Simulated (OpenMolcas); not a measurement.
# BSiH2F2 (SMILES FB(F)[SiH2]) at CASSCF(7,6)/ANO-L-VDZP

Wanted: an optimisation with harmonic vibrations of BSiH2F2. 

The results are computed with OpenMolcas 26.06.

## 1. The structure to begin with

BSiH2F2 has 6 atoms, charge 0, and is taken as a doublet. As SMILES, `FB(F)[SiH2]`. The coordinates come from a GFN2-xTB relaxation. This is one conformer, not always the lowest. The run starts from this shape.

Bond lengths: F1–B2 1.338 Å, B2–F3 1.338 Å, B2–Si4 1.901 Å, Si4–H5 1.459 Å, Si4–H6 1.459 Å. Angles: F1–B2–F3 112.7°, F1–B2–Si4 123.7°, F3–B2–Si4 123.6°, B2–Si4–H5 125.0°, B2–Si4–H6 125.1°, H5–Si4–H6 109.9°.

## 2. An optimisation with harmonic vibrations at CASSCF(7,6)/ANO-L-VDZP

Input file step4.inp:

```
* BF2H2Si CASSCF
&GATEWAY
XBAS
F.ANO-L-VDZP
B.ANO-L-VDZP
Si.ANO-L-VDZP
H.ANO-L-VDZP
End of Basis
ZMAT
F1
B2 1 1.338285
F3 2 1.338161 1 112.72271
Si4 2 1.900912 3 123.58892 1 -179.90782
H5 4 1.458512 2 124.96023 3 0.22612
H6 4 1.458614 5 109.92575 2 -179.53194
End of ZMAT
>>> COPY $CurrDir/step2.RasOrb $Project.RasOrb
>>> EXPORT MOLCAS_MAXITER=40
>>> Do While
&SEWARD
&RASSCF
FileOrb=$Project.RasOrb
Spin=2
Nactel=7 0 0
Inactive=16
Ras2=6
OrbListing=Nothing
OrbAppear=Compact
&SLAPAF
>>> EndDo
>>> COPY $Project.Opt.xyz $CurrDir/final.xyz
>>> COPY $Project.slapaf.h5 $CurrDir/final.slapaf.h5
&MCKINLEY
&MCLR
Thermochemistry
2
1.0
298.15
End of PT
```

Started as:

```
export MOLCAS_MEM=1860
pymolcas step4.inp > step4.log
```

Standard output:

```text
--- Start Module: gateway ---

                                              &GATEWAY

                       available to each process: 1.9 GB of memory, 1 thread

++    Symmetry information:
      ---------------------

                    Character Table for C1

                             E
                    a        1  x, y, xy, Rz, z, xz, Ry, yz, Rx, I
--

++    Basis set information:
      ----------------------

      Basis set label: F.ANO-L...3S2P1D.

      Electronic valence basis set:
      ------------------
      Associated Effective Charge   9.000000 au
      Associated Actual Charge      9.000000 au
      Nuclear Model: Point charge

      Shell  nPrim  nBasis  Cartesian Spherical Contaminant
         s      14       3        X
         p       9       2        X
         d       4       1                 X

      Basis set label: B.ANO-L...3S2P1D.

      Electronic valence basis set:
      ------------------
      Associated Effective Charge   5.000000 au
      Associated Actual Charge      5.000000 au
      Nuclear Model: Point charge

      Shell  nPrim  nBasis  Cartesian Spherical Contaminant
         s      14       3        X
         p       9       2        X
         d       4       1                 X

      Basis set label: F.ANO-L...3S2P1D.

      Electronic valence basis set:
      ------------------
      Associated Effective Charge   9.000000 au
      Associated Actual Charge      9.000000 au
      Nuclear Model: Point charge

      Shell  nPrim  nBasis  Cartesian Spherical Contaminant
         s      14       3        X
         p       9       2        X
         d       4       1                 X

      Basis set label: SI.ANO-L...4S3P1D.

      Electronic valence basis set:
      ------------------
      Associated Effective Charge  14.000000 au
      Associated Actual Charge     14.000000 au
      Nuclear Model: Point charge

      Shell  nPrim  nBasis  Cartesian Spherical Contaminant
         s      17       4        X
         p      12       3        X
         d       5       1                 X

      Basis set label: H.ANO-L...2S1P.

      Electronic valence basis set:
      ------------------
      Associated Effective Charge   1.000000 au
      Associated Actual Charge      1.000000 au
      Nuclear Model: Point charge

      Shell  nPrim  nBasis  Cartesian Spherical Contaminant
         s       8       2        X
         p       4       1        X
--

++    Molecular structure info:
      -------------------------

                    ************************************************
                    **** Cartesian Coordinates / bohr, angstrom ****
                    ************************************************

     Center  Label                x              y              z                     x              y              z
        1      F1               0.000000       0.000000       0.000000              0.000000       0.000000       0.000000
        2      B2               0.000000       0.000000       2.528992              0.000000       0.000000       1.338285
        3      F3               2.332488       0.000000       3.505780              1.234300       0.000000       1.855179
        4      SI4             -2.988951       0.004814       4.521496             -1.581685       0.002548       2.392673
        5      H5              -3.050131       0.017856       7.276974             -1.614060       0.009449       3.850809
        6      H6              -5.558775       0.017203       3.524757             -2.941577       0.009103       1.865221

                    ***************************************
                    *    InterNuclear Distances / bohr    *
                    ***************************************

               1 F1            2 B2            3 F3            4 SI4           5 H5            6 H6
    1 F1       0.000000
    2 B2       2.528992        0.000000
    3 F3       4.210819        2.528758        0.000000
    4 SI4      5.420127        3.592203        5.417511        0.000000
    5 H5       7.890372        5.643310        6.572277        2.756188        0.000000
    6 H6       6.582111        5.647284        7.891305        2.756381        4.513583        0.000000

                    *******************************************
                    *    InterNuclear Distances / angstrom    *
                    *******************************************

               1 F1            2 B2            3 F3            4 SI4           5 H5            6 H6
    1 F1       0.000000
    2 B2       1.338285        0.000000
    3 F3       2.228269        1.338161        0.000000
    4 SI4      2.868208        1.900912        2.866823        0.000000
    5 H5       4.175405        2.986311        3.477899        1.458512        0.000000
    6 H6       3.483103        2.988414        4.175899        1.458614        2.388485        0.000000

                    **************************************
                    *    Valence Bond Angles / degree    *
                    **************************************
                          Atom centers                 Phi
                      1 F1       2 B2       3 F3       112.72
                      5 H5       4 SI4      6 H6       109.93
--

            Nuclear Potential Energy            137.98576424 au

--- Stop Module: gateway /rc=_RC_ALL_IS_WELL_ ---

>>> COPY step2.RasOrb step4.RasOrb

>>> EXPORT MOLCAS_MAXITER = 40

--- Start Module: seward ---

                                              &SEWARD

                       available to each process: 1.9 GB of memory, 1 thread

[... 44 lines left out ...]
      Nuclear repulsion energy =  137.98576424
[... 85 lines left out ...]
      Note: transformation to natural orbitals
[... 4 lines left out ...]
      conf/sym  111111     Coeff  Weight
[... 11 lines left out ...]
++    Final optimization conditions:
[... 16 lines left out ...]
::    RASSCF root number  1 Total energy:   -513.81882846
[... 102 lines left out ...]
      Natural orbitals for root   1 are written to the RASORB.1 file
[... 82 lines left out ...]
 Convergence criterion on gradient/para.<=: 3.0E-04
[... 19 lines left out ...]
  force constant weighted redundant internal coordinates.
[... 28 lines left out ...]
 Convergence not reached yet!
[... 117 lines left out ...]
 Convergence not reached yet!
[... 82 lines left out ...]
 Convergence not reached yet!
[... 83 lines left out ...]
 Convergence not reached yet!
[... 84 lines left out ...]
 Convergence not reached yet!
[... 85 lines left out ...]
 Convergence not reached yet!
[... 86 lines left out ...]
 Convergence not reached yet!
[... 84 lines left out ...]
 Convergence not reached yet!
[... 84 lines left out ...]
 Convergence not reached yet!
[... 84 lines left out ...]
 Convergence not reached yet!
[... 84 lines left out ...]
 Convergence not reached yet!
[... 84 lines left out ...]
 Geometry is converged in  12 iterations to a Minimum Structure
[... 14 lines left out ...]
 * Nuclear coordinates of the final structure / bohr     *
[... 182 lines left out ...]
                                         RASSCF iterations: Energy and convergence statistics
[... 20 lines left out ...]
      printout of CI-coefficients larger than  0.05 for root  1
[... 6 lines left out ...]
      Natural orbitals and occupation numbers for root  1
[... 10 lines left out ...]
      RASSCF energy for state  1                   -513.82689367
[... 13 lines left out ...]
      Von Neumann Entropy (Root   1) =  0.65351
[... 101 lines left out ...]
      Spin density orbitals for root   1 are written to the SPDORB.1 file
[... 47 lines left out ...]
     Weights                                   1.000
[... 19 lines left out ...]
     Convergence threshold=               1.0000E-04
[... 66 lines left out ...]
      Perturbation no:    3 converged in   10 steps.
[... 26 lines left out ...]
      Perturbation no:    6 converged in   11 steps.
[... 26 lines left out ...]
      Perturbation no:    9 converged in    9 steps.
[... 26 lines left out ...]
      Perturbation no:   12 converged in   10 steps.
[... 26 lines left out ...]
      Perturbation no:   15 converged in    9 steps.
[... 26 lines left out ...]
      Perturbation no:   18 converged in    9 steps.
[... 26 lines left out ...]
      Perturbation no:   21 converged in   12 steps.
[... 274 lines left out ...]
 Thermal contributions to INTERNAL ENERGY:
[... 83 lines left out ...]
 Thermal contributions to INTERNAL ENERGY:
[... 326 lines left out ...]
     Natural orbitals are used in the last CI
[... 53 lines left out ...]
      Perturbation no:    1 converged in    9 steps.
[... 26 lines left out ...]
      Perturbation no:    4 converged in   11 steps.
[... 26 lines left out ...]
      Perturbation no:    7 converged in   10 steps.
[... 26 lines left out ...]
      Perturbation no:   10 converged in   10 steps.
[... 26 lines left out ...]
      Perturbation no:   13 converged in   10 steps.
[... 26 lines left out ...]
      Perturbation no:   16 converged in    9 steps.
[... 26 lines left out ...]
      Perturbation no:   19 converged in   12 steps.
[... 236 lines left out ...]
 Thermal contributions to INTERNAL ENERGY:
[... 10 lines left out ...]
 Sum of energy and thermal contributions
 INTERNAL ENERGY                       -513.795932 au.
 ENTHALPY                              -513.794988 au.
 GIBBS FREE ENERGY                     -513.828819 au.
 -----------------------------------------------------
--

 ************************************
 *       Polarizabilities           *
 ************************************

       44.4104746763729139
        2.0215228530426899     33.7787276210865954
       -3.8613999249001978     -1.3475415352034918     41.1955827686440585

++    Isotopic shifts:
      ----------------

 ****************************************
 * Isotope shifted frequencies in cm-1  *
 ****************************************

  Single substitutions:
  -----------------------

 Masses:
 =======
  19  10  19  28   1   1

 Frequencies:
 ============
                         1         2         3         4         5         6

            Freq.      i0.03      0.04      0.05      1.75      2.08      2.91

                         7         8         9        10        11        12

            Freq.     177.50    201.21    359.88    433.26    598.46    605.06

                        13        14        15        16        17        18

            Freq.     623.08    991.87   1311.13   1419.36   2348.95   2373.52

 Masses:
 =======
  19  11  19  29   1   1

 Frequencies:
 ============
                         1         2         3         4         5         6

            Freq.      i0.03      0.04      0.05      1.73      2.07      2.91

                         7         8         9        10        11        12

            Freq.     177.44    199.75    356.56    425.23    585.56    603.77

                        13        14        15        16        17        18

            Freq.     616.81    990.66   1268.23   1371.16   2348.07   2371.60

 Masses:
 =======
  19  11  19  30   1   1

 Frequencies:
 ============
                         1         2         3         4         5         6

            Freq.      i0.03      0.04      0.05      1.72      2.06      2.90

                         7         8         9        10        11        12

            Freq.     177.39    199.43    353.69    425.12    584.63    602.81

                        13        14        15        16        17        18

            Freq.     615.90    989.96   1267.97   1371.16   2347.27   2369.83

 Masses:
 =======
  19  11  19  28   2   1

 Frequencies:
 ============
                         1         2         3         4         5         6

            Freq.      i0.03      0.04      0.05      1.70      2.05      2.89

                         7         8         9        10        11        12

            Freq.     148.12    192.87    355.26    385.85    515.18    570.78

                        13        14        15        16        17        18

            Freq.     615.88    879.60   1266.98   1370.79   1698.74   2361.48

 Masses:
 =======
  19  11  19  28   3   1

 Frequencies:
 ============
                         1         2         3         4         5         6

            Freq.      i0.03      0.04      0.05      1.65      2.02      2.87

                         7         8         9        10        11        12

            Freq.     131.52    186.04    347.32    361.91    485.86    562.50

                        13        14        15        16        17        18

            Freq.     615.51    846.24   1265.33   1370.48   1413.06   2361.39

 Masses:
 =======
  19  11  19  28   1   2

 Frequencies:
 ============
                         1         2         3         4         5         6

            Freq.      i0.03      0.04      0.05      1.73      2.03      2.87

                         7         8         9        10        11        12

            Freq.     148.12    192.87    355.26    385.84    515.18    570.77

                        13        14        15        16        17        18

            Freq.     615.89    879.60   1266.98   1370.79   1698.74   2361.48

 Masses:
 =======
  19  11  19  28   1   3

 Frequencies:
 ============
                         1         2         3         4         5         6

            Freq.      i0.03      0.04      0.05      1.71      1.98      2.84

                         7         8         9        10        11        12

            Freq.     131.52    186.04    347.32    361.91    485.86    562.50

                        13        14        15        16        17        18

            Freq.     615.52    846.24   1265.33   1370.49   1413.06   2361.39

  Full substitutions:
  -----------------------

 Masses:
 =======
  19  11  19  28   2   2

 Frequencies:
 ============
                         1         2         3         4         5         6

            Freq.      i0.03      0.04      0.05      1.68      2.00      2.85

                         7         8         9        10        11        12

            Freq.     130.59    186.71    333.13    366.39    466.10    538.57

                        13        14        15        16        17        18

            Freq.     607.54    725.30   1265.82   1370.34   1680.08   1717.93

 Masses:
 =======
  19  11  19  28   3   3

 Frequencies:
 ============
                         1         2         3         4         5         6

            Freq.      i0.03      0.04      0.05      1.62      1.93      2.79

                         7         8         9        10        11        12

            Freq.     110.51    175.65    292.60    355.61    410.94    526.50

                        13        14        15        16        17        18

            Freq.     579.24    638.22   1262.16   1369.81   1391.28   1435.56

 Masses:
 =======
  19  10  19  28   1   1

 Frequencies:
 ============
                         1         2         3         4         5         6

            Freq.      i0.03      0.04      0.05      1.75      2.08      2.91

                         7         8         9        10        11        12

            Freq.     177.50    201.21    359.88    433.26    598.46    605.06

                        13        14        15        16        17        18

            Freq.     623.08    991.87   1311.13   1419.36   2348.95   2373.52

 Masses:
 =======
  19  11  19  29   1   1

 Frequencies:
 ============
                         1         2         3         4         5         6

            Freq.      i0.03      0.04      0.05      1.73      2.07      2.91

                         7         8         9        10        11        12

            Freq.     177.44    199.75    356.56    425.23    585.56    603.77

                        13        14        15        16        17        18

            Freq.     616.81    990.66   1268.23   1371.16   2348.07   2371.60

 Masses:
 =======
  19  11  19  30   1   1

 Frequencies:
 ============
                         1         2         3         4         5         6

            Freq.      i0.03      0.04      0.05      1.72      2.06      2.90

                         7         8         9        10        11        12

            Freq.     177.39    199.43    353.69    425.12    584.63    602.81

                        13        14        15        16        17        18

            Freq.     615.90    989.96   1267.97   1371.16   2347.27   2369.83

--

      The response parameters are written to the file RESP.
--- Stop Module: mclr /rc=_RC_ALL_IS_WELL_ ---
--- Module mclr spent 5 seconds ---

.##################.
.# Happy landing! #.
.##################.

    Timing: Wall=634.86 User=612.65 System=20.25
```

It took 11 min on 1 thread of Arm Neoverse V1, shared host; peak memory 0.49 GiB.

## 3. Outcome

At CASSCF(7,6)/ANO-L-VDZP:

| quantity | value |
| --- | --- |
| total energy | -513.82689 Eh |
| dipole moment (CASSCF density) | 2.20 D |
| lowest harmonic wavenumber | 178 cm⁻¹ |
| highest harmonic wavenumber | 2374 cm⁻¹ |
| zero-point energy | 67.7 kJ/mol |

At the final geometry: Bond lengths: F1–B2 1.343 Å, B2–F3 1.343 Å, B2–Si4 2.036 Å, Si4–H5 1.477 Å, Si4–H6 1.477 Å. Angles: F1–B2–F3 114.8°, F1–B2–Si4 122.5°, F3–B2–Si4 122.5°, B2–Si4–H5 114.0°, B2–Si4–H6 114.0°, H5–Si4–H6 112.8°. All 12 modes are real, so the shape is a minimum at this level. Mulliken charges run from -0.33 on F1 to +0.45 on B2; they depend strongly on the basis.
